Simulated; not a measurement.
Task: a rigid torsion scan of H4S2Sn, SMILES [SH][SnH2][SH], with the program, Python API. Give the script and its output. Use (for the species named): B3LYP, def2-SVP basis, multiplicity 1.

```tsv
atom	x (Å)	y (Å)	z (Å)
S	-1.5339	-1.0268	-0.8450
Sn	0.0343	0.4278	0.2434
S	1.6836	-0.9457	1.2878
H	-2.2437	0.1402	-1.3125
H	0.8018	1.4657	-0.9558
H	-0.7657	1.4232	1.4535
H	2.0848	-1.5525	0.0830
```

The script, `torsion.py`:
```python
from dataclasses import dataclass

import dft
from ase import Atoms


@dataclass(frozen=True)
class Options:
    basis_set: str = "def2-SVP"
    xc: str = "b3lyp"
    force_tol: float = 0.02


settings = Options()

atoms = Atoms(["S", "Sn", "S", "H", "H", "H", "H"], positions=[
    (-1.5339, -1.0268, -0.845),
    (0.0343, 0.4278, 0.2434),
    (1.6836, -0.9457, 1.2878),
    (-2.2437, 0.1402, -1.3125),
    (0.8018, 1.4657, -0.9558),
    (-0.7657, 1.4232, 1.4535),
    (2.0848, -1.5525, 0.083),
])

first = (
    dft.Crystal.molecule_from_ase(atoms).calculation()
    .basis(gaussian=settings.basis_set)
    .functional(settings.xc)
    .relax(force_tolerance=settings.force_tol, max_steps=80)
)
atoms.positions = first.run(threads=1, backend="cpu").report["positions_ang"]

start = atoms.get_dihedral(0, 1, 2, 6)
energies = {}
for turn in range(0, 360, 30):
    turned = atoms.copy()
    turned.set_dihedral(0, 1, 2, 6, start + turn, indices=[2, 6])
    base = (
        dft.Crystal.molecule_from_ase(turned).calculation()
        .basis(gaussian=settings.basis_set)
        .functional(settings.xc)
    )
    energies[round((start + turn) % 360)] = base.run(threads=1, backend="cpu").report["free_energy_ev"]
floor = min(energies.values())
print("dihedral S0-Sn1-S2-H6 (deg)   E - E(min) (kJ/mol)")
for angle, e in sorted(energies.items()):
    print(f"{angle:8d} {96.485332 * (e - floor):14.3f}  " + "#" * int(30 * (e - floor) / max(max(energies.values()) - floor, 1e-9)))
```

```console
$ python torsion.py
dihedral S0-Sn1-S2-H6 (deg)   E - E(min) (kJ/mol)
      14          2.867  ##############
      44          1.289  ######
      74          0.000
     104          1.231  ######
     134          3.734  ##################
     164          5.549  ############################
     194          5.939  ##############################
     224          4.664  #######################
     254          2.032  ##########
     284          0.004
     314          0.552  ##
     344          2.355  ###########
```

Notes:
- The scan is rigid and the energies are electronic, in a modest basis. With rigid groups the curve can differ much from the relaxed path, the start wasn't checked as a minimum of this torsion, and equivalent turns needn't return to the same energy.
- def2 sets replace the cores of elements past krypton by effective core potentials.
- b3lyp holds the VWN-RPA fit, as in Gaussian; the form of ORCA and Turbomole is b3lyp5.
- Wall time of the script: 2.5 min on 1 thread of Arm Neoverse V1, on a shared host, peak memory 0.25 GiB.
